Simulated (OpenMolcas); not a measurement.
# Pd³⁺ with 4 ligands (chloride): CASSCF and CASPT2 levels and susceptibility

Aim: the ligand-field states of Pd³⁺ in this surrounding, its lowest levels with spin-orbit coupling and its magnetic susceptibility.

The numbers are computed with OpenMolcas 26.06 (state-averaged CASSCF and CASPT2, spin-orbit coupling by RASSI with atomic mean-field integrals), except any that are marked as measured or tabulated.

### 1 The atom as given

```
Species                           : Pd³⁺ (palladium, Z = 46, 43 electrons)
Basis                             : ANO-RCC-VDZP [6s5p3d1f], 115 functions with the ligands
Scalar Hamiltonian                : DKH2, point nucleus
Inactive shells                   : 1s 2s 2p 3s 3p 3d 4s 4p of the metal, and all ligand shells
Active space                      : 7 electrons in 5 orbitals (4d)
Some configurations of this space : 4d7
Orbitals                          : optimised for each spin and parity, averaged over all roots
```

Outer shells as boxes (Hund's rule):

4d7
```
4d [↑↓][↑↓][↑ ][↑ ][↑ ]
```

Pd³⁺ is taken with 4 ligands (chloride) in tetrahedron coordination (Td) at 2.34 Å. A charge of +0.25 e stands 2.8 Å behind each ligand. Ligand basis ANO-RCC-VDZP. The distances are assumed, not relaxed.

```xyz
5

Pd    0.0000    0.0000    0.0000
Cl    1.3510    1.3510    1.3510
Cl    1.3510   -1.3510   -1.3510
Cl   -1.3510    1.3510   -1.3510
Cl   -1.3510   -1.3510    1.3510
```

The work runs as a chain of OpenMolcas steps in one folder; each step below is one input file. Labels, J, g values, rates, χT and fits are worked out afterwards by a script from the matrices that RASSI stores.

### 2 GATEWAY and SEWARD: basis and integrals

File a.inp:

```
&GATEWAY
Coord
5

Pd 0.0 0.0 0.0
Cl 1.351000 1.351000 1.351000
Cl 1.351000 -1.351000 -1.351000
Cl -1.351000 1.351000 -1.351000
Cl -1.351000 -1.351000 1.351000
Basis=Pd.ANO-RCC-VDZP,Cl.ANO-RCC-VDZP
Group=NoSym
NoMove
AngMom=0.0 0.0 0.0
AMFI
RICD
XField
4 Angstrom 0
2.967581 2.967581 2.967581 0.250000
2.967581 -2.967581 -2.967581 0.250000
-2.967581 2.967581 -2.967581 0.250000
-2.967581 -2.967581 2.967581 0.250000
&SEWARD
```

Launch:

```
$ OMP_NUM_THREADS=1 MOLCAS_MEM=2457 MOLCAS_PROJECT=a pymolcas a.inp > a.log
```

Standard output:

```text
Basis set label: PD.ANO-RCC...6S5P3D1F.

      Electronic valence basis set:
      ------------------
      Associated Effective Charge  46.000000 au
      Associated Actual Charge     46.000000 au
      Nuclear Model: Point charge

      Shell  nPrim  nBasis  Cartesian Spherical Contaminant
         s      21       6        X
         p      18       5        X
         d      13       3                 X
         f       6       1                 X
                  Relativistic Douglas-Kroll-Hess integrals:
                    - DKH order of Hamiltonian: 2
                    - DKH order of Properties : 0
                  Atomic mean-field integrals
```

### 3 CASSCF: quartets, 10 roots

File a.inp:

```
&RASSCF
FileOrb=start.orb
Symmetry=1
Spin=4
nActEl=7 0 0
Inactive=54
Ras2=5
CIRoot=10 10 1
SDav=10
CIMx=300
Iter=150 100
PrWF=0.3
OrbListing=Nothing
MaxOrb=0
LevShft=1.0
>>> COPY $Project.JobIph JOB001
```

start.orb holds start orbitals that the driver prepared beforehand, or those of the step before.

Standard output (excerpt; [...] marks lines left out):

```text
[...]
      Number of active orbitals                  5
[...]
      Spin quantum number                      1.5
[...]
      Active orbitals                            5
[...]
      Number of CSFs                            10
      Number of root(s) required                10
[...]
      Convergence after 25 iterations
[...]
      Natural orbitals and occupation numbers for root  1
      sym 1:   1.000000   1.000000   2.000000   1.000000   2.000000
      Natural orbitals and occupation numbers for root  2
      sym 1:   1.126114   1.000000   1.873886   1.126114   1.873886
      Natural orbitals and occupation numbers for root  3
      sym 1:   1.029320   1.970680   1.970680   1.000000   1.029320
::    RASSCF root number  1 Total energy:  -6885.87584091
::    RASSCF root number  2 Total energy:  -6885.84069632
::    RASSCF root number  3 Total energy:  -6885.84069632
[...]
::    RASSCF root number  7 Total energy:  -6885.82046389
::    RASSCF root number  8 Total energy:  -6885.78112508
::    RASSCF root number  9 Total energy:  -6885.78112508
::    RASSCF root number 10 Total energy:  -6885.78112508
```

### 4 Reference wave functions, doublets, 40 roots

File a.inp:

```
&RASSCF
FileOrb=start.orb
Symmetry=1
Spin=2
nActEl=7 0 0
Inactive=54
Ras2=5
CIRoot=40 40 1
SDav=40
CIMx=300
Iter=150 100
PrWF=0.3
OrbListing=Nothing
MaxOrb=0
LevShft=1.0
>>> COPY $Project.JobIph JOB002
```

Standard output (excerpt; [...] marks lines left out):

```text
[...]
      Number of active orbitals                  5
[...]
      Spin quantum number                      0.5
[...]
      Active orbitals                            5
[...]
      Number of CSFs                            40
      Number of root(s) required                40
[...]
      Convergence after 17 iterations
[...]
      Natural orbitals and occupation numbers for root  1
      sym 1:   1.026812   1.010113   1.977853   1.002739   1.982482
      Natural orbitals and occupation numbers for root  2
      sym 1:   1.002133   1.010927   1.981776   1.021297   1.983867
      Natural orbitals and occupation numbers for root  3
      sym 1:   0.999604   1.021520   1.984404   1.013889   1.980582
::    RASSCF root number  1 Total energy:  -6885.83216341
::    RASSCF root number  2 Total energy:  -6885.83216341
::    RASSCF root number  3 Total energy:  -6885.83216341
[...]
::    RASSCF root number 27 Total energy:  -6885.74733919
::    RASSCF root number 28 Total energy:  -6885.73499529
::    RASSCF root number 29 Total energy:  -6885.73499529
::    RASSCF root number 30 Total energy:  -6885.73499529
```

### 5 State interaction with spin-orbit coupling

File a.inp:

```
&RASSI
NrOfJobIphs=2 10 40
1 2 3 4 5 6 7 8 9 10
1 2 3 4 5 6 7 8 9 10 11 12 13 14 15 16 17 18 19 20 21 22 23 24 25 26 27
28 29 30 31 32 33 34 35 36 37 38 39 40
IphNames
JOB001
JOB002
EJob
SpinOrbit
DIPRint=1.0
SOCoupling=1000.0
Subsets=2
Property=9
'ANGMOM' 1 'ANGMOM' 2 'ANGMOM' 3 'MLTPL  1' 1 'MLTPL  1' 2 'MLTPL  1' 3
'AMFI' 1 'AMFI' 2 'AMFI' 3
SOProperty=3
'ANGMOM' 1 'ANGMOM' 2 'ANGMOM' 3
```

Standard output:

```text
SPIN-FREE ENERGIES:
  (Shifted by EMIN (a.u.) =      -6885.8758409114)

 SF State       Relative EMIN(au)   Rel lowest level(eV)    D:o, cm**(-1)

     1             0.0000000000        0.0000000000              0.0000
     2             0.0351445920        0.9563330686           7713.3464
     3             0.0351445920        0.9563330686           7713.3464
     4             0.0351445920        0.9563330686           7713.3464
    11             0.0436774993        1.1885253037           9586.1031
    12             0.0436774993        1.1885253037           9586.1031
    13             0.0436774993        1.1885253037           9586.1031
    14             0.0518598380        1.4111780838          11381.9188
    15             0.0518598380        1.4111780838          11381.9188
     5             0.0553770255        1.5068856290          12153.8522
     6             0.0553770255        1.5068856290          12153.8522
     7             0.0553770255        1.5068856290          12153.8522
    16             0.0650671197        1.7705665264          14280.5821
    17             0.0650671197        1.7705665264          14280.5821
    18             0.0650671197        1.7705665264          14280.5821
    19             0.0736762106        2.0048318242          16170.0592
    20             0.0872714330        2.3747766713          19153.8656
    21             0.0872714330        2.3747766713          19153.8656
    22             0.0872714330        2.3747766713          19153.8656
    23             0.0886345049        2.4118677487          19453.0253
    24             0.0886345049        2.4118677487          19453.0253
    25             0.0912599233        2.4833090205          20029.2380
    26             0.0912599233        2.4833090205          20029.2380
    27             0.0912599233        2.4833090205          20029.2380
    10             0.0947158280        2.5773489791          20787.7214
     8             0.0947158280        2.5773489791          20787.7214
     9             0.0947158280        2.5773489791          20787.7214
    28             0.1037768698        2.8239124864          22776.3902
    29             0.1037768698        2.8239124864          22776.3902
    30             0.1037768698        2.8239124864          22776.3902
    31             0.1175227634        3.1979573070          25793.2652
    32             0.1269258702        3.4538288790          27857.0086
    33             0.1269258702        3.4538288790          27857.0086
    34             0.1269258702        3.4538288790          27857.0086
    35             0.1285017260        3.4967101007          28202.8690
    36             0.1285017260        3.4967101007          28202.8690
    37             0.1285017260        3.4967101007          28202.8690
    38             0.1408456188        3.8326045350          30912.0403
    39             0.1408456188        3.8326045350          30912.0403
    40             0.1408456188        3.8326045350          30912.0403
Eigenvalues of complex Hamiltonian:
   -----------------------------------
  (Shifted by EMIN (a.u.) =      -6885.8758409114)

 SO State       Relative EMIN(au)   Rel lowest level(eV)    D:o, cm**(-1)

     1            -0.0020986598        0.0000000000              0.0000
     2            -0.0020986598        0.0000000000              0.0000
     3            -0.0020986598        0.0000000000              0.0000
     4            -0.0020986598        0.0000000000              0.0000
     5             0.0293762024        0.8564746311           6907.9338
     6             0.0293762024        0.8564746311           6907.9338
     7             0.0293762024        0.8564746308           6907.9338
     8             0.0293762024        0.8564746308           6907.9338
     9             0.0312976650        0.9087602915           7329.6461
    10             0.0312976650        0.9087602915           7329.6461
    11             0.0346234886        0.9992605628           8059.5800
    12             0.0346234886        0.9992605630           8059.5800
    13             0.0346234886        0.9992605628           8059.5800
    14             0.0346234886        0.9992605630           8059.5800
    15             0.0361258591        1.0401421479           8389.3122
    16             0.0361258591        1.0401421479           8389.3122
    17             0.0417476663        1.1931193131           9623.1562
    18             0.0417476663        1.1931193131           9623.1562
    19             0.0426587276        1.2179105551           9823.1111
    20             0.0426587276        1.2179105551           9823.1111
    21             0.0426587276        1.2179105550           9823.1111
    22             0.0426587276        1.2179105550           9823.1111
    23             0.0516966903        1.4638460478          11806.7146
    24             0.0516966903        1.4638460478          11806.7146
    25             0.0521123900        1.4751578142          11897.9502
    26             0.0521123900        1.4751578142          11897.9502
    27             0.0521123900        1.4751578143          11897.9502
    28             0.0521123900        1.4751578143          11897.9502
    29             0.0530676890        1.5011528226          12107.6140
    30             0.0530676890        1.5011528226          12107.6140
    31             0.0549887294        1.5534269974          12529.2337
    32             0.0549887294        1.5534269974          12529.2337
    33             0.0549887294        1.5534269973          12529.2337
    34             0.0549887294        1.5534269973          12529.2337
    35             0.0577015873        1.6272476212          13124.6372
    36             0.0577015873        1.6272476212          13124.6372
    37             0.0577015873        1.6272476215          13124.6372
    38             0.0577015873        1.6272476215          13124.6372
    39             0.0667152690        1.8725223942          15102.9116
    40             0.0667152690        1.8725223942          15102.9116
    41             0.0681109041        1.9104995609          15409.2182
Weights of the five most important spin-orbit-free states for each spin-orbit state.

 SO State  Total energy (au)           Spin-free states, spin, and weights
 -------------------------------------------------------------------------------------------------------
    1        -0.002099       1 1.5  0.9542    4 1.5  0.0186    3 1.5  0.0127    2 1.5  0.0056   16 0.5  0.0026
    2        -0.002099       1 1.5  0.9542    4 1.5  0.0159    2 1.5  0.0121    3 1.5  0.0090   17 0.5  0.0024
    3        -0.002099       1 1.5  0.9542    2 1.5  0.0165    3 1.5  0.0106    4 1.5  0.0098   18 0.5  0.0026
    4        -0.002099       1 1.5  0.9542    3 1.5  0.0170    2 1.5  0.0151    4 1.5  0.0049   18 0.5  0.0019
    5         0.029376       4 1.5  0.3923    3 1.5  0.2659    2 1.5  0.1221   14 0.5  0.0801   11 0.5  0.0392
    6         0.029376       4 1.5  0.3916    3 1.5  0.2660    2 1.5  0.1227   14 0.5  0.0800   11 0.5  0.0398
    7         0.029376       2 1.5  0.3975    3 1.5  0.2542    4 1.5  0.1286   15 0.5  0.0800   12 0.5  0.0314
    8         0.029376       2 1.5  0.3981    3 1.5  0.2543    4 1.5  0.1279   15 0.5  0.0801   12 0.5  0.0309
    9         0.031298       4 1.5  0.2510    2 1.5  0.2510    3 1.5  0.2510   11 0.5  0.0628   13 0.5  0.0628
   10         0.031298       4 1.5  0.2510    2 1.5  0.2510    3 1.5  0.2510   11 0.5  0.0628   13 0.5  0.0628
   11         0.034623       4 1.5  0.3768    3 1.5  0.2656    2 1.5  0.1930    1 1.5  0.0325   12 0.5  0.0308
   12         0.034623       2 1.5  0.3639    3 1.5  0.2914    4 1.5  0.1802   11 0.5  0.0354    1 1.5  0.0325
```

These steps took 39 s in all on 1 thread of Arm Neoverse V2, shared host.

Spin-free states, with their symmetry labels:

| state | degeneracy | E (cm-1) |
| --- | --- | --- |
| 4A2 | 1 | 0 |
| 4T2 | 3 | 7713 |
| doublet | 3 | 9586 |
| 2E | 2 | 11382 |
| 4T1 | 3 | 12154 |
| doublet | 3 | 14281 |
| doublet | 1 | 16170 |
| doublet | 3 | 19154 |
| 2E | 2 | 19453 |
| doublet | 3 | 20029 |
| 4T1 | 3 | 20788 |
| doublet | 3 | 22776 |
| doublet | 1 | 25793 |
| doublet | 3 | 27857 |
| doublet | 3 | 28203 |
| doublet | 3 | 30912 |
| 2E | 2 | 32484 |
| doublet | 3 | 35028 |
| 2E | 2 | 44899 |
| doublet | 3 | 45652 |

With spin-orbit coupling:

```tsv
E (cm-1)	Degeneracy	Label	2S+1	g
0.0	4	Γ8	4	
6908	4	Γ8	4	
7330	2		4	0.94 0.94 0.94
8060	4	Γ8	4	
8389	2		4	3.39 3.39 3.39
9623	2		2	0.17 0.17 0.17
9823	4	Γ8	2	
11807	2		4	2.95 2.95 2.95
11898	4	Γ8	2	
12108	2		4	1.50 1.50 1.50
12529	4	Γ8	4	
13125	4	Γ8	4	
15103	2		2	1.36 1.36 1.36
15409	4	Γ8	2	
16850	2		2	1.65 1.65 1.65
19282	4	Γ8	2	
19447	4	Γ8	2	
19699	4	Γ8	2	
19760	2		2	0.47 0.47 0.47
20749	2		2	0.26 0.26 0.26
20974	2		4	2.16 2.16 2.16
21039	4	Γ8	2	
21659	4	Γ8	4	
21798	2		2	1.27 1.27 1.27
```

Principal g values are given for doublets only; a zero marks a field direction without first-order Zeeman splitting.

Powder χT (cm³ K/mol): 2.33 at 2 K, 2.33 at 5 K, 2.33 at 10 K, 2.34 at 20 K, 2.34 at 50 K, 2.34 at 100 K, 2.35 at 150 K, 2.36 at 200 K, 2.36 at 250 K, 2.37 at 300 K.

The orbitals of the open shell are 65 to 84 % metal; the Mulliken charge of the metal is +0.90 e.

(Continued in part 2 of 2.)
